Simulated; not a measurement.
**AgI: a spread of methods, bases and states**

Program: an electronic-structure code, Gaussian basis. Level of theory: the settings change from run to run. These are calculated values, not measurements.

### Step 1. The relaxed structure

The structure was relaxed beforehand with PBE0-D4/def2-TZVP. Ag, I take a core potential in def2 sets; no spin-orbit term is included.

2 atoms, charge 0, spin multiplicity 1.

Atoms are counted from 1 here; the program's logs count them from 0.

Bond lengths: Ag1–I2 2.565 Å.

### Step 2. r2SCANh/def2-SVP

Set apart from the defaults: D4 dispersion, high accuracy.

Contents of in.yaml:

```yaml
crystal:
  periodic: [false, false, false]
  atoms:
    - {symbol: Ag, position_ang: [-0.000000, 0.000000, -0.010353]}
    - {symbol: I, position_ang: [0.000000, -0.000000, 2.554974]}
basis:
  gaussian: {orbitals: def2-SVP}
hamiltonian: {xc: {name: r2SCANh}, dispersion: d4}
accuracy: high
output: {forces: true}
```

Run with:

```bash
$ dft run in.yaml --threads 4 --pin off --events-out ev --progress --plain --max-ram 10444MiB
```

Q: Estimate wall time and peak memory on 4 threads of Intel Xeon Platinum 8259CL at 2.50GHz, shared host.

About 4.4 s, with a peak of 0.26 GiB.
